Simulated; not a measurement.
**C4H9B: geometry optimisation**

The task: find the minimum of C4H9B nearest to the start.

Method: RKS r2SCAN0-D4/def2-SVP; program: unnamed code.

### 1 Starting geometry

SMILES `CC1CBC1`, 14 atoms, charge 0, spin multiplicity 1.

Atoms are counted from 1 here; the program's logs count them from 0.

Bond lengths: C1–C2 1.524 Å, C1–H6 1.110 Å, C1–H7 1.110 Å, C1–H8 1.111 Å, C2–C3 1.568 Å, C2–C5 1.568 Å, C2–H9 1.112 Å, C3–B4 1.581 Å, C3–H10 1.109 Å, C3–H11 1.115 Å, B4–C5 1.581 Å, B4–H12 1.218 Å, C5–H13 1.109 Å, C5–H14 1.115 Å. Angles: C2–C1–H6 111.5°, C2–C1–H7 111.5°, C2–C1–H8 110.7°, H6–C1–H7 107.8°, H6–C1–H8 107.6°, H7–C1–H8 107.6°, C1–C2–C3 118.3°, C1–C2–C5 118.3°, C1–C2–H9 109.3°, C3–C2–C5 92.0°, C3–C2–H9 108.8°, C5–C2–H9 108.9°, C2–C3–B4 85.8°, C2–C3–H10 119.8°, C2–C3–H11 109.7°, B4–C3–H10 122.7°, B4–C3–H11 110.0°, H10–C3–H11 107.3° and more.

As a file:

```xyz
14

C    -1.3965    0.9764   -0.2284
C    -0.3228    0.1015    0.4080
C    -0.0331   -1.3016   -0.2298
B     1.4874   -1.0007    0.0813
C     1.1757    0.5387    0.2595
H    -2.4023    0.5145   -0.1409
H    -1.4404    1.9784    0.2479
H    -1.1892    1.1274   -1.3096
H    -0.5520   -0.0350    1.4871
H    -0.5562   -2.2009    0.1545
H    -0.2139   -1.2584   -1.3293
H     2.4633   -1.6979    0.2936
H     1.6509    1.1595    1.0462
H     1.3161    1.0691   -0.7115
```

### 2 Relaxation

Input file input.yaml:

```yaml
crystal:
  periodic: [false, false, false]
  atoms:
    - { symbol: C, position_ang: [-1.396506, 0.97641, -0.228371] }
    - { symbol: C, position_ang: [-0.322848, 0.101544, 0.407951] }
    - { symbol: C, position_ang: [-0.033114, -1.301629, -0.229809] }
    - { symbol: B, position_ang: [1.487409, -1.000719, 0.08132] }
    - { symbol: C, position_ang: [1.175684, 0.538668, 0.259507] }
    - { symbol: H, position_ang: [-2.402319, 0.514485, -0.140913] }
    - { symbol: H, position_ang: [-1.440389, 1.978367, 0.247936] }
    - { symbol: H, position_ang: [-1.18925, 1.127352, -1.309553] }
    - { symbol: H, position_ang: [-0.551962, -0.035037, 1.487143] }
    - { symbol: H, position_ang: [-0.55622, -2.200932, 0.154514] }
    - { symbol: H, position_ang: [-0.213853, -1.258401, -1.329318] }
    - { symbol: H, position_ang: [2.463276, -1.697891, 0.293582] }
    - { symbol: H, position_ang: [1.65095, 1.159487, 1.046192] }
    - { symbol: H, position_ang: [1.316141, 1.069097, -0.71148] }
basis:
  gaussian: { orbitals: def2-SVP }
hamiltonian:
  xc: { name: r2SCAN0 }
  dispersion: d4
output:
  forces: true
relax:
  f_tol: 0.003
  max_steps: 120
```

Launch:

```console
$ dft run input.yaml --threads 1 --pin off --max-ram 2560MiB --backend cpu --events-out ev --progress --plain --runs-dir out
```

Output:

```text
Warning: RAYON_NUM_THREADS=1 ignored (pool sized by the plan → 1); use --threads N
The last accepted step is kept in <dir> (removed where the run ends without a failure and the disk answers)
Engine: dft, aarch64-unknown-linux-gnu
Functional definition: r2SCAN0
  parameter a = 0.25
  parameter k0 = 0.174
  parameter k1 = 0.065
  parameter a1 = 4.9479
  exchange = (1 - a)*r2scan_x(k0 = k0, k1 = k1, a1 = a1) + a*exact_x
  correlation = r2scan_c
1328 factors; integrals over basis functions are off by at most 3.6e-4 eV
mean field evaluation 1: about -4955.6281 eV, gradient 5.3e1 eV
mean field evaluation 2: about -4953.9232 eV, gradient 5.9e1 eV
mean field evaluation 4: about -4962.9445 eV, gradient 2.0e0 eV
mean field evaluation 8: about -4962.9947 eV, gradient 8.5e-2 eV
mean field evaluation 16: about -4962.9947 eV, gradient 5.8e-5 eV
mean field -4962.99469908 eV, -182.3866911524 hartree, gradient 5.8e-5 eV, S^2 0.000000; 0 other end points of the search recorded, 0 dependent functions left out
the calculation of the forces begins
reference -4962.99470785 eV, -182.3866914749 hartree; 19, 19 occupied and 96, 96 virtual orbitals, 1328 factors
relax step   1: F+E_penalty+E_count = -4963.07081902 eV  Δ(F+E_penalty+E_count) = +0.000e0 eV  max|allowed force component| = 4.104e-1 eV/Å  Δτ_max = 0.0000 Å  (26 SCF iters, accepted)
these checks for a lower state are left out or cut short: starts, cluster_reference, orbital_swaps, neighbouring_geometries, increment
1328 factors; integrals over basis functions are off by at most 3.4e-4 eV
mean field -4963.02473285 eV, -182.3877948732 hartree, gradient 1.7e-5 eV, S^2 0.000000; 0 other end points of the search recorded, 0 dependent functions left out
the calculation of the forces begins
reference -4963.02474157 eV, -182.3877951938 hartree; 19, 19 occupied and 96, 96 virtual orbitals, 1328 factors
relax step   2: F+E_penalty+E_count = -4963.10102354 eV  Δ(F+E_penalty+E_count) = -3.020e-2 eV  max|allowed force component| = 1.159e-1 eV/Å  Δτ_max = 0.0197 Å  (29 SCF iters, accepted)
these checks for a lower state are left out or cut short: starts, cluster_reference, orbital_swaps, neighbouring_geometries, increment
1328 factors; integrals over basis functions are off by at most 3.3e-4 eV
mean field -4963.02726846 eV, -182.3878880551 hartree, gradient 9.2e-6 eV, S^2 0.000000; 0 other end points of the search recorded, 0 dependent functions left out
the calculation of the forces begins
reference -4963.02727717 eV, -182.3878883751 hartree; 19, 19 occupied and 96, 96 virtual orbitals, 1328 factors
relax step   3: F+E_penalty+E_count = -4963.10360952 eV  Δ(F+E_penalty+E_count) = -2.586e-3 eV  max|allowed force component| = 6.937e-2 eV/Å  Δτ_max = 0.0100 Å  (24 SCF iters, accepted)
these checks for a lower state are left out or cut short: starts, cluster_reference, orbital_swaps, neighbouring_geometries, increment
1328 factors; integrals over basis functions are off by at most 3.3e-4 eV
mean field evaluation 32: about -4963.0276 eV, gradient 4.4e-4 eV
mean field -4963.02760002 eV, -182.3879002400 hartree, gradient 1.7e-5 eV, S^2 0.000000; 0 other end points of the search recorded, 0 dependent functions left out
the calculation of the forces begins
reference -4963.02760873 eV, -182.3879005601 hartree; 19, 19 occupied and 96, 96 virtual orbitals, 1328 factors
relax step   4: F+E_penalty+E_count = -4963.10395094 eV  Δ(F+E_penalty+E_count) = -3.414e-4 eV  max|allowed force component| = 2.449e-2 eV/Å  Δτ_max = 0.0077 Å  (23 SCF iters, accepted)
these checks for a lower state are left out or cut short: starts, cluster_reference, orbital_swaps, neighbouring_geometries, increment
1328 factors; integrals over basis functions are off by at most 3.3e-4 eV
mean field -4963.02774092 eV, -182.3879054178 hartree, gradient 1.3e-5 eV, S^2 0.000000; 0 other end points of the search recorded, 0 dependent functions left out
the calculation of the forces begins
reference -4963.02774964 eV, -182.3879057381 hartree; 19, 19 occupied and 96, 96 virtual orbitals, 1328 factors
relax step   5: F+E_penalty+E_count = -4963.10408724 eV  Δ(F+E_penalty+E_count) = -1.363e-4 eV  max|allowed force component| = 2.075e-2 eV/Å  Δτ_max = 0.0204 Å  (23 SCF iters, accepted)
these checks for a lower state are left out or cut short: starts, cluster_reference, orbital_swaps, neighbouring_geometries, increment
1328 factors; integrals over basis functions are off by at most 3.3e-4 eV
mean field -4963.02784313 eV, -182.3879091740 hartree, gradient 2.5e-5 eV, S^2 0.000000; 0 other end points of the search recorded, 0 dependent functions left out
the calculation of the forces begins
reference -4963.02785185 eV, -182.3879094945 hartree; 19, 19 occupied and 96, 96 virtual orbitals, 1328 factors
relax step   6: F+E_penalty+E_count = -4963.10418618 eV  Δ(F+E_penalty+E_count) = -9.894e-5 eV  max|allowed force component| = 1.188e-2 eV/Å  Δτ_max = 0.0134 Å  (22 SCF iters, accepted)
these checks for a lower state are left out or cut short: starts, cluster_reference, orbital_swaps, neighbouring_geometries, increment
1328 factors; integrals over basis functions are off by at most 3.3e-4 eV
mean field -4963.02791610 eV, -182.3879118554 hartree, gradient 9.9e-6 eV, S^2 0.000000; 0 other end points of the search recorded, 0 dependent functions left out
the calculation of the forces begins
reference -4963.02792482 eV, -182.3879121760 hartree; 19, 19 occupied and 96, 96 virtual orbitals, 1328 factors
relax step   7: F+E_penalty+E_count = -4963.10426326 eV  Δ(F+E_penalty+E_count) = -7.708e-5 eV  max|allowed force component| = 8.412e-3 eV/Å  Δτ_max = 0.0167 Å  (23 SCF iters, accepted)
these checks for a lower state are left out or cut short: starts, cluster_reference, orbital_swaps, neighbouring_geometries, increment
1328 factors; integrals over basis functions are off by at most 3.3e-4 eV
mean field -4963.02792237 eV, -182.3879120859 hartree, gradient 2.0e-5 eV, S^2 0.000000; 0 other end points of the search recorded, 0 dependent functions left out
the calculation of the forces begins
reference -4963.02793109 eV, -182.3879124065 hartree; 19, 19 occupied and 96, 96 virtual orbitals, 1328 factors
relax step   8: F+E_penalty+E_count = -4963.10427384 eV  Δ(F+E_penalty+E_count) = -1.059e-5 eV  max|allowed force component| = 3.413e-3 eV/Å  Δτ_max = 0.0027 Å  (21 SCF iters, accepted)
these checks for a lower state are left out or cut short: starts, cluster_reference, orbital_swaps, neighbouring_geometries, increment
1328 factors; integrals over basis functions are off by at most 3.3e-4 eV
mean field -4963.02792203 eV, -182.3879120733 hartree, gradient 1.6e-5 eV, S^2 0.000000; 0 other end points of the search recorded, 0 dependent functions left out
the calculation of the forces begins
reference -4963.02793075 eV, -182.3879123939 hartree; 19, 19 occupied and 96, 96 virtual orbitals, 1328 factors
relax step   9: F+E_penalty+E_count = -4963.10427466 eV  Δ(F+E_penalty+E_count) = -8.154e-7 eV  max|allowed force component| = 1.159e-3 eV/Å  Δτ_max = 0.0004 Å  (18 SCF iters, accepted)
1328 factors; integrals over basis functions are off by at most 3.3e-4 eV
mean field evaluation 64: about -4962.9858 eV, gradient 1.5e-1 eV
mean field -4963.02792203 eV, -182.3879120733 hartree, gradient 1.6e-5 eV, S^2 0.000000; 1 other end points of the search recorded, 0 dependent functions left out
the calculation of the forces begins
reference -4963.02793075 eV, -182.3879123939 hartree; 19, 19 occupied and 96, 96 virtual orbitals, 1328 factors
Total energy: -4963.10428338 eV, -182.3907183015 hartree
Atom 0 at    -1.387293     0.966774    -0.216350 Å, force     0.000049    -0.000040    -0.000035 eV/Å
Atom 1 at    -0.314206     0.097566     0.402133 Å, force     0.000320    -0.000077    -0.000365 eV/Å
Atom 2 at    -0.032532    -1.289275    -0.241602 Å, force    -0.000809    -0.000857    -0.000682 eV/Å
Atom 3 at     1.475138    -0.997310     0.097657 Å, force     0.000336    -0.000392     0.000801 eV/Å
Atom 4 at     1.168246     0.538268     0.243425 Å, force     0.000598     0.001159     0.000161 eV/Å
Atom 5 at    -2.378897     0.505637    -0.123013 Å, force     0.000096     0.000016     0.000033 eV/Å
Atom 6 at    -1.427218     1.954085     0.261416 Å, force     0.000031    -0.000105     0.000005 eV/Å
Atom 7 at    -1.189011     1.120306    -1.285693 Å, force    -0.000001    -0.000033     0.000122 eV/Å
Atom 8 at    -0.531564    -0.043216     1.470713 Å, force     0.000105    -0.000012    -0.000243 eV/Å
Atom 9 at    -0.564156    -2.176670     0.121885 Å, force     0.000009    -0.000072     0.000034 eV/Å
Atom 10 at    -0.189607    -1.222801    -1.330661 Å, force    -0.000243    -0.000042     0.000240 eV/Å
Atom 11 at     2.427817    -1.690057     0.349358 Å, force    -0.000394     0.000321    -0.000276 eV/Å
Atom 12 at     1.634099     1.168922     1.009895 Å, force     0.000049     0.000055    -0.000001 eV/Å
Atom 13 at     1.296182     1.038572    -0.730463 Å, force    -0.000147     0.000078     0.000205 eV/Å
Dipole moment:    -0.090567     0.067746    -0.031037 e Å
```

It took 71 s on 1 thread of Arm Neoverse V2, shared host; peak memory 0.28 GiB.

The steps of the relaxation:

```csv
step,energy from step 1 (eV),largest force component (eV/Å)
1,0.0000,0.4104
2,-0.0302,0.1159
3,-0.0328,0.0694
4,-0.0331,0.0245
5,-0.0333,0.0207
6,-0.0334,0.0119
7,-0.0334,0.0084
8,-0.0335,0.0034
9,-0.0335,0.0012
```

Distances of close pairs at the start and the end, largest changes first:

```csv
bond,before (Å),after (Å),change (Å)
C2–C3,1.568,1.555,-0.014
B4–H12,1.218,1.205,-0.013
C2–C5,1.568,1.555,-0.013
C5–H14,1.115,1.102,-0.013
C1–H8,1.111,1.098,-0.013
C3–H11,1.115,1.102,-0.013
C1–H7,1.110,1.098,-0.013
C1–H6,1.110,1.098,-0.013
```

### 3 Results

| quantity | value |
| --- | --- |
| energy gained | 0.0335 eV |
| root mean square move | 0.034 Å |
| dipole moment | 0.56 D |

**Reading.** Bond lengths: C1–C2 1.513 Å, C1–H6 1.098 Å, C1–H7 1.098 Å, C1–H8 1.098 Å, C2–C3 1.555 Å, C2–C5 1.555 Å, C2–H9 1.100 Å, C3–B4 1.573 Å, C3–H10 1.096 Å, C3–H11 1.102 Å, B4–C5 1.573 Å, B4–H12 1.205 Å, C5–H13 1.096 Å, C5–H14 1.102 Å. Angles: C2–C1–H6 111.4°, C2–C1–H7 111.4°, C2–C1–H8 110.5°, H6–C1–H7 107.9°, H6–C1–H8 107.7°, H7–C1–H8 107.7°, C1–C2–C3 118.1°, C1–C2–C5 118.1°, C1–C2–H9 109.3°, C3–C2–C5 92.2°, C3–C2–H9 108.9°, C5–C2–H9 108.9°, C2–C3–B4 85.3°, C2–C3–H10 119.8°, C2–C3–H11 109.2°, B4–C3–H10 122.9°, B4–C3–H11 109.8°, H10–C3–H11 107.9° and more. No frequencies were computed here.
